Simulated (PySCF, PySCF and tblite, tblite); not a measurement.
# C₄H₉FGe: a scan of ring puckering, part 3 of 4

PySCF and tblite. Atoms count from 0.

## Step 15: Shieldings, coordinate held at 30.8: PBE0/pcSseg-1

What the job is given:

```
{"job": {"kind": "nmr", "xc": "PBE0", "basis": "pcSseg-1", "every": 1, "pop": false}, "charge": 0, "multiplicity": 1}
C      2.569379     0.265261     0.149320
Ge     0.632320    -0.285761     0.091723
F      0.750488    -2.047816     0.381794
C     -0.838662    -0.008009    -1.271903
C     -1.830653    -0.185940    -0.115511
C     -1.031429     0.365015     1.071031
H      3.111387    -0.264747    -0.627158
H      2.983760     0.000378     1.116649
H      2.659357     1.333971    -0.007243
H     -0.989139    -0.679062    -2.113374
H     -0.829556     1.017538    -1.633137
H     -2.031951    -1.245990     0.036976
H     -2.780680     0.328123    -0.275460
H     -1.053299     1.451480     1.098763
H     -1.322493    -0.023754     2.042860
```

What it wrote:

```text
coarse grid: 55688 points
cycle   1  E = -2333.7679857381  dE = -3.098e-01  |g| = 1.115e+00  |ddm| = 3.477e+00
cycle   2  E = -2333.5890490835  dE =  1.789e-01  |g| = 1.531e+00  |ddm| = 1.722e+00
cycle   3  E = -2333.9071758033  dE = -3.181e-01  |g| = 2.144e-01  |ddm| = 1.207e+00
cycle   4  E = -2333.9136639168  dE = -6.488e-03  |g| = 7.463e-02  |ddm| = 1.900e-01
cycle   5  E = -2333.9145430618  dE = -8.791e-04  |g| = 9.429e-03  |ddm| = 5.973e-02
cycle   6  E = -2333.9145631087  dE = -2.005e-05  |g| = 4.368e-03  |ddm| = 1.415e-02
cycle   7  E = -2333.9145680577  dE = -4.949e-06  |g| = 8.007e-04  |ddm| = 4.181e-03
final grid: 117824 points
cycle   8  E = -2333.9145815210  dE =  2.474e-08  |g| = 9.813e-04  |ddm| = 2.483e-03
cycle   9  E = -2333.9145813495  dE =  1.716e-07  |g| = 1.334e-03  |ddm| = 2.167e-03
cycle  10  E = -2333.9145817594  dE = -4.100e-07  |g| = 1.003e-04  |ddm| = 1.158e-03
cycle  11  E = -2333.9145817620  dE = -2.599e-09  |g| = 3.187e-05  |ddm| = 1.343e-04
cycle  12  E = -2333.9145817622  dE = -1.478e-10  |g| = 1.981e-06  |ddm| = 2.057e-05
converged SCF energy = -2333.9145817622

GIAO shielding tensors (ppm)
atom      isotropic    diamagn.    paramagn.     s11        s22        s33       span
  0 C      176.216     252.775     -76.559    162.926    170.736    194.986     32.060
  1 Ge    1157.734    2754.700   -1596.966   1083.606   1179.765   1209.830    126.224
  2 F      387.114     477.402     -90.288    345.015    406.087    410.240     65.225
  3 C      144.692     253.550    -108.858    101.399    165.456    167.220     65.821
  4 C      162.636     250.233     -87.597    147.742    169.274    170.894     23.152
  5 C      143.914     253.418    -109.504    100.131    164.518    167.092     66.961
  6 H       30.587      29.077       1.511     26.086     27.956     37.720     11.633
  7 H       30.584      29.071       1.513     26.074     27.960     37.719     11.645
  8 H       31.066      30.246       0.820     26.282     28.516     38.401     12.118
  9 H       29.510      30.795      -1.285     24.572     26.521     37.439     12.867
 10 H       29.584      31.864      -2.280     26.215     27.944     34.593      8.378
 11 H       29.257      31.157      -1.900     26.004     27.293     34.472      8.468
 12 H       29.504      29.579      -0.075     24.828     26.531     37.153     12.325
 13 H       29.544      31.837      -2.293     26.189     27.903     34.540      8.351
 14 H       29.478      30.791      -1.313     24.566     26.507     37.360     12.794
```

Run time: 19 s. Hardware: 1 thread of Arm Neoverse V1, shared host; peak memory 0.96 GiB.

This run: HOMO -7.69 eV, LUMO 0.66 eV; dipole 2.63 D.

## Step 16: Couplings, coordinate held at -37.7: B3LYP/pcseg-1+pcJ-1

What the job is given:

```
{"job": {"kind": "j", "xc": "B3LYP", "basis": {"default": "pcseg-1", "H": "pcJ-1", "F": "pcJ-1"}, "nuclei": ["H", "F"], "every": 2, "pop": false}, "charge": 0, "multiplicity": 1}
C      2.263468     0.627680     0.064140
Ge     0.668348    -0.582412     0.141278
F      1.412061    -2.205427     0.446725
C     -0.868846    -0.518323    -1.173756
C     -1.499530     0.471754    -0.191372
C     -1.072395    -0.145750     1.139420
H      2.921689     0.301496    -0.735030
H      2.798371     0.577737     1.007245
H      1.946116     1.647842    -0.120370
H     -1.405554    -1.463021    -1.178242
H     -0.765578    -0.159372    -2.194612
H     -2.583176     0.555199    -0.300460
H     -1.069032     1.465722    -0.312526
H     -1.116412     0.516238     1.999522
H     -1.622446    -1.058171     1.349551
```

What it wrote:

```text
coarse grid: 55688 points
cycle   1  E = -2334.3816605879  dE = -3.131e-01  |g| = 7.855e-01  |ddm| = 3.407e+00
cycle   2  E = -2334.1763431296  dE =  2.053e-01  |g| = 1.376e+00  |ddm| = 1.747e+00
cycle   3  E = -2334.5019931129  dE = -3.256e-01  |g| = 1.765e-01  |ddm| = 1.128e+00
cycle   4  E = -2334.5084144492  dE = -6.421e-03  |g| = 4.822e-02  |ddm| = 1.940e-01
cycle   5  E = -2334.5088860350  dE = -4.716e-04  |g| = 1.312e-02  |ddm| = 4.869e-02
cycle   6  E = -2334.5089293417  dE = -4.331e-05  |g| = 3.803e-03  |ddm| = 1.568e-02
cycle   7  E = -2334.5089331100  dE = -3.768e-06  |g| = 4.199e-04  |ddm| = 3.988e-03
final grid: 117824 points
cycle   8  E = -2334.5089040553  dE = -5.987e-08  |g| = 6.228e-04  |ddm| = 1.949e-03
cycle   9  E = -2334.5089039343  dE =  1.210e-07  |g| = 1.055e-03  |ddm| = 1.295e-03
cycle  10  E = -2334.5089041331  dE = -1.987e-07  |g| = 8.894e-05  |ddm| = 7.667e-04
cycle  11  E = -2334.5089041346  dE = -1.507e-09  |g| = 2.211e-05  |ddm| = 9.298e-05
cycle  12  E = -2334.5089041347  dE = -1.023e-10  |g| = 4.844e-06  |ddm| = 2.249e-05
converged SCF energy = -2334.5089041347

Indirect spin-spin couplings (Hz)
  i      j    bonds     total        FC       PSO       DSO        SD
  2 F    6 H    3     -1.554    -1.376     0.257    -0.115    -0.320
  2 F    7 H    3     -1.636    -1.422     0.226    -0.124    -0.315
  2 F    8 H    3     16.702    18.907    -0.043    -2.558     0.397
  2 F    9 H    3     -1.815    -1.942     0.862    -0.209    -0.526
  2 F   10 H    3      0.169     0.604     0.883    -1.757     0.439
  2 F   11 H    4     22.786    24.813     0.080    -1.910    -0.197
  2 F   12 H    4     -4.262    -0.425    -0.745    -2.874    -0.218
  2 F   13 H    3      0.298     0.671     0.887    -1.756     0.495
  2 F   14 H    3     -2.126    -2.197     0.877    -0.230    -0.575
  6 H    7 H    2    -13.477   -13.857     2.369    -1.989         -
  6 H    8 H    2    -13.078   -13.427     2.398    -2.049         -
  6 H    9 H    4     -1.243    -0.203     0.521    -1.561         -
  6 H   11 H    5     -1.085    -0.295     0.733    -1.523         -
  6 H   12 H    5     -0.378     0.027     0.231    -0.636         -
  6 H   13 H    4     -1.502    -0.497     0.668    -1.673         -
  6 H   14 H    4     -1.085     0.427     0.735    -2.246         -
  7 H    8 H    2    -13.102   -13.448     2.400    -2.055         -
  7 H    9 H    4     -1.039     0.494     0.742    -2.275         -
  7 H   10 H    4     -1.487    -0.472     0.674    -1.688         -
  7 H   11 H    5     -1.116    -0.321     0.737    -1.532         -
  7 H   12 H    5     -0.383     0.024     0.232    -0.639         -
  7 H   14 H    4     -1.221    -0.188     0.518    -1.551         -
  8 H    9 H    4     -1.353    -0.237     0.690    -1.806         -
  8 H   11 H    5     -0.347    -0.003     0.486    -0.830         -
  8 H   12 H    5      0.968     0.111    -1.061     1.918         -
  8 H   14 H    4     -1.313    -0.214     0.682    -1.781         -
  9 H   10 H    2    -12.067   -12.442     2.116    -1.742         -
  9 H   11 H    3      8.934     8.533     0.278     0.123         -
  9 H   12 H    3     15.997    16.610     1.838    -2.452         -
  9 H   13 H    4     -0.926    -0.309     1.152    -1.769         -
  9 H   14 H    4      0.788    -0.146    -0.769     1.702         -
 10 H   11 H    3      0.749     0.761     0.801    -0.813         -
 10 H   12 H    3      7.022     6.526     0.248     0.249         -
 10 H   13 H    4      6.563     7.313     1.309    -2.059         -
 10 H   14 H    4     -0.999    -0.383     1.152    -1.768         -
 11 H   12 H    2    -12.615   -12.761     1.915    -1.769         -
 11 H   13 H    3      0.730     0.765     0.825    -0.860         -
 11 H   14 H    3      8.811     8.425     0.293     0.093         -
 12 H   13 H    3      7.096     6.601     0.242     0.253         -
 12 H   14 H    3     15.922    16.542     1.839    -2.459         -
 13 H   14 H    2    -11.382   -11.700     2.148    -1.831         -
```

It took 36 s on 1 thread of Arm Neoverse V1, shared host; peak memory 0.93 GiB.

Key values: HOMO -7.48 eV, LUMO 0.25 eV; dipole 2.84 D.

## Step 17: Couplings, coordinate held at -8.2: B3LYP/pcseg-1+pcJ-1

What the job is given:

```
{"job": {"kind": "j", "xc": "B3LYP", "basis": {"default": "pcseg-1", "H": "pcJ-1", "F": "pcJ-1"}, "nuclei": ["H", "F"], "every": 2, "pop": false}, "charge": 0, "multiplicity": 1}
C      2.445211     0.481674     0.111656
Ge     0.658706    -0.428712     0.117586
F      1.107389    -2.139221     0.424680
C     -0.813440    -0.315185    -1.256496
C     -1.780330     0.219557    -0.177823
C     -1.002291     0.070097     1.147551
H      3.064012     0.051076    -0.668970
H      2.928089     0.328718     1.071416
H      2.318669     1.543355    -0.067741
H     -1.114949    -1.288741    -1.636958
H     -0.688101     0.354676    -2.102868
H     -2.717457    -0.334120    -0.162997
H     -2.013407     1.267450    -0.364569
H     -0.990939     0.972830     1.752427
H     -1.381484    -0.744674     1.760715
```

What it wrote:

```text
coarse grid: 55688 points
cycle   1  E = -2334.3872902938  dE = -3.384e-01  |g| = 7.861e-01  |ddm| = 3.438e+00
cycle   2  E = -2334.1903486859  dE =  1.969e-01  |g| = 1.358e+00  |ddm| = 1.826e+00
cycle   3  E = -2334.5083192099  dE = -3.180e-01  |g| = 1.721e-01  |ddm| = 1.184e+00
cycle   4  E = -2334.5144029416  dE = -6.084e-03  |g| = 4.458e-02  |ddm| = 1.877e-01
cycle   5  E = -2334.5148025571  dE = -3.996e-04  |g| = 1.130e-02  |ddm| = 4.239e-02
cycle   6  E = -2334.5148334101  dE = -3.085e-05  |g| = 3.614e-03  |ddm| = 1.349e-02
cycle   7  E = -2334.5148367919  dE = -3.382e-06  |g| = 4.069e-04  |ddm| = 3.790e-03
final grid: 117824 points
cycle   8  E = -2334.5147889902  dE = -4.125e-08  |g| = 5.663e-04  |ddm| = 2.276e-03
cycle   9  E = -2334.5147888974  dE =  9.278e-08  |g| = 9.028e-04  |ddm| = 1.259e-03
cycle  10  E = -2334.5147890620  dE = -1.646e-07  |g| = 8.615e-05  |ddm| = 7.285e-04
cycle  11  E = -2334.5147890633  dE = -1.308e-09  |g| = 1.854e-05  |ddm| = 9.250e-05
cycle  12  E = -2334.5147890634  dE = -7.003e-11  |g| = 4.772e-06  |ddm| = 1.852e-05
converged SCF energy = -2334.5147890634

Indirect spin-spin couplings (Hz)
  i      j    bonds     total        FC       PSO       DSO        SD
  2 F    6 H    3     -1.379    -1.395     0.387    -0.083    -0.287
  2 F    7 H    3     -1.384    -1.398     0.386    -0.085    -0.287
  2 F    8 H    3     18.045    20.329    -0.018    -2.579     0.313
  2 F    9 H    3      2.254     2.128     0.494     0.263    -0.630
  2 F   10 H    3      6.099     7.122     0.816    -2.124     0.285
  2 F   11 H    4      2.649     3.722     0.122    -0.975    -0.220
  2 F   12 H    4      1.634     3.765     0.341    -2.259    -0.214
  2 F   13 H    3      6.058     7.085     0.817    -2.129     0.286
  2 F   14 H    3      2.232     2.109     0.495     0.259    -0.631
  6 H    7 H    2    -13.554   -13.932     2.374    -1.995         -
  6 H    8 H    2    -12.995   -13.335     2.430    -2.090         -
  6 H    9 H    4     -0.880    -0.140     0.314    -1.054         -
  6 H   11 H    5     -1.098    -0.148     0.676    -1.626         -
  6 H   12 H    5     -0.756    -0.021     0.461    -1.197         -
  6 H   13 H    4     -1.548    -0.509     0.629    -1.667         -
  6 H   14 H    4     -0.987     0.444     0.707    -2.137         -
  7 H    8 H    2    -12.985   -13.324     2.431    -2.091         -
  7 H    9 H    4     -0.986     0.444     0.707    -2.137         -
  7 H   10 H    4     -1.549    -0.511     0.629    -1.668         -
  7 H   11 H    5     -1.100    -0.149     0.676    -1.627         -
  7 H   12 H    5     -0.757    -0.021     0.462    -1.198         -
  7 H   14 H    4     -0.880    -0.140     0.314    -1.055         -
  8 H    9 H    4     -1.049    -0.003     0.609    -1.655         -
  8 H   11 H    5     -0.979    -0.243     0.607    -1.343         -
  8 H   14 H    4     -1.047    -0.001     0.608    -1.654         -
  9 H   10 H    2    -15.669   -16.099     2.085    -1.655         -
  9 H   11 H    3     13.647    13.009    -0.079     0.716         -
  9 H   12 H    3      9.231     9.676     1.563    -2.009         -
  9 H   13 H    4     -2.758    -1.877     1.227    -2.108         -
  9 H   14 H    4      0.588     0.677     0.358    -0.447         -
 10 H   11 H    3      3.607     3.886     1.260    -1.539         -
 10 H   12 H    3     13.335    12.686    -0.078     0.727         -
 10 H   13 H    4      2.225     2.728     0.865    -1.368         -
 10 H   14 H    4     -2.757    -1.876     1.227    -2.109         -
 11 H   12 H    2    -13.181   -13.160     1.959    -1.979         -
 11 H   13 H    3      3.606     3.885     1.260    -1.540         -
 11 H   14 H    3     13.642    13.005    -0.078     0.715         -
 12 H   13 H    3     13.325    12.677    -0.077     0.725         -
 12 H   14 H    3      9.238     9.684     1.564    -2.010         -
 13 H   14 H    2    -15.630   -16.058     2.087    -1.659         -
```

Run time: 36 s. Hardware: 1 thread of Arm Neoverse V1, shared host; peak memory 0.92 GiB.

In short: HOMO -7.47 eV, LUMO 0.49 eV; dipole 2.70 D.

## Step 18: Couplings, coordinate held at 23.6: B3LYP/pcseg-1+pcJ-1

What the job is given:

```
{"job": {"kind": "j", "xc": "B3LYP", "basis": {"default": "pcseg-1", "H": "pcJ-1", "F": "pcJ-1"}, "nuclei": ["H", "F"], "every": 2, "pop": false}, "charge": 0, "multiplicity": 1}
C      2.542287     0.307407     0.141491
Ge     0.635150    -0.329214     0.095929
F      0.831494    -2.085137     0.391676
C     -0.825523    -0.070767    -1.277995
C     -1.847628    -0.108414    -0.130129
C     -1.010297     0.304065     1.091370
H      3.106039    -0.200899    -0.634215
H      2.972175     0.068126     1.109006
H      2.582570     1.378214    -0.022441
H     -1.003763    -0.797321    -2.066015
H     -0.761082     0.919081    -1.725072
H     -2.205969    -1.128777     0.003642
H     -2.709248     0.538904    -0.299678
H     -0.992137     1.384188     1.220806
H     -1.319024    -0.154403     2.026789
```

What it wrote:

```text
coarse grid: 55688 points
cycle   1  E = -2334.3855279123  dE = -3.236e-01  |g| = 7.883e-01  |ddm| = 3.438e+00
cycle   2  E = -2334.1813827573  dE =  2.041e-01  |g| = 1.368e+00  |ddm| = 1.832e+00
cycle   3  E = -2334.5080281327  dE = -3.266e-01  |g| = 1.686e-01  |ddm| = 1.186e+00
cycle   4  E = -2334.5138388982  dE = -5.811e-03  |g| = 4.499e-02  |ddm| = 1.843e-01
cycle   5  E = -2334.5142439358  dE = -4.050e-04  |g| = 1.123e-02  |ddm| = 4.271e-02
cycle   6  E = -2334.5142745605  dE = -3.062e-05  |g| = 3.787e-03  |ddm| = 1.372e-02
cycle   7  E = -2334.5142782460  dE = -3.685e-06  |g| = 3.517e-04  |ddm| = 3.831e-03
final grid: 117824 points
cycle   8  E = -2334.5142447785  dE = -3.483e-08  |g| = 5.190e-04  |ddm| = 1.783e-03
cycle   9  E = -2334.5142446912  dE =  8.732e-08  |g| = 8.732e-04  |ddm| = 1.134e-03
cycle  10  E = -2334.5142448343  dE = -1.431e-07  |g| = 5.974e-05  |ddm| = 6.633e-04
cycle  11  E = -2334.5142448351  dE = -7.176e-10  |g| = 1.469e-05  |ddm| = 7.047e-05
converged SCF energy = -2334.5142448351

Indirect spin-spin couplings (Hz)
  i      j    bonds     total        FC       PSO       DSO        SD
  2 F    6 H    3     -1.427    -1.445     0.388    -0.057    -0.313
  2 F    7 H    3     -1.383    -1.409     0.385    -0.037    -0.321
  2 F    8 H    3     18.490    20.591     0.082    -2.554     0.372
  2 F    9 H    3      0.338     0.229     0.563    -0.146    -0.307
  2 F   10 H    3      9.615    11.624     0.541    -2.634     0.084
  2 F   11 H    4      0.636    -0.238     0.096     0.698     0.080
  2 F   12 H    4      2.277     2.920     1.145    -1.676    -0.111
  2 F   13 H    3      9.564    11.542     0.549    -2.620     0.094
  2 F   14 H    3      0.307     0.202     0.554    -0.129    -0.320
  6 H    7 H    2    -13.512   -13.876     2.377    -2.012         -
  6 H    8 H    2    -13.003   -13.331     2.437    -2.109         -
  6 H    9 H    4     -0.581    -0.094     0.164    -0.651         -
  6 H   10 H    4     -0.223     0.216     0.160    -0.599         -
  6 H   11 H    5     -1.095     0.012     0.543    -1.649         -
  6 H   12 H    5     -1.031    -0.149     0.639    -1.521         -
  6 H   13 H    4     -1.603    -0.500     0.582    -1.685         -
  6 H   14 H    4     -1.177     0.096     0.687    -1.960         -
  7 H    8 H    2    -12.879   -13.201     2.442    -2.120         -
  7 H    9 H    4     -1.167     0.106     0.687    -1.961         -
  7 H   10 H    4     -1.600    -0.492     0.583    -1.690         -
  7 H   11 H    5     -1.096     0.011     0.543    -1.650         -
  7 H   12 H    5     -1.038    -0.153     0.639    -1.525         -
  7 H   13 H    4     -0.226     0.218     0.163    -0.606         -
  7 H   14 H    4     -0.580    -0.091     0.164    -0.653         -
  8 H    9 H    4     -0.698     0.101     0.488    -1.287         -
  8 H   10 H    4      0.212     0.170    -0.259     0.301         -
  8 H   11 H    5     -1.113     0.026     0.613    -1.752         -
  8 H   12 H    5     -1.253    -0.683     0.403    -0.973         -
  8 H   13 H    4      0.208     0.167    -0.257     0.298         -
  8 H   14 H    4     -0.694     0.105     0.486    -1.286         -
  9 H   10 H    2    -14.094   -14.505     2.111    -1.700         -
  9 H   11 H    3     10.154     9.550     0.008     0.597         -
  9 H   12 H    3      1.169     1.293     0.979    -1.103         -
  9 H   13 H    4     -2.138    -1.366     1.193    -1.965         -
  9 H   14 H    4      4.805     5.488     1.152    -1.836         -
 10 H   11 H    3     13.109    13.660     1.750    -2.301         -
 10 H   12 H    3     11.127    10.619     0.127     0.382         -
 10 H   13 H    4      0.374    -0.041    -0.164     0.579         -
 10 H   14 H    4     -2.127    -1.353     1.193    -1.966         -
 11 H   12 H    2    -12.352   -12.375     1.929    -1.905         -
 11 H   13 H    3     13.045    13.597     1.748    -2.300         -
 11 H   14 H    3     10.218     9.611     0.003     0.605         -
 12 H   13 H    3     11.118    10.612     0.128     0.378         -
 12 H   14 H    3      1.183     1.312     0.984    -1.112         -
 13 H   14 H    2    -14.017   -14.422     2.115    -1.710         -
```

It took 35 s on 1 thread of Arm Neoverse V1, shared host; peak memory 0.92 GiB.

In short: HOMO -7.46 eV, LUMO 0.45 eV; dipole 2.68 D.

(Continued in part 4 of 4.)
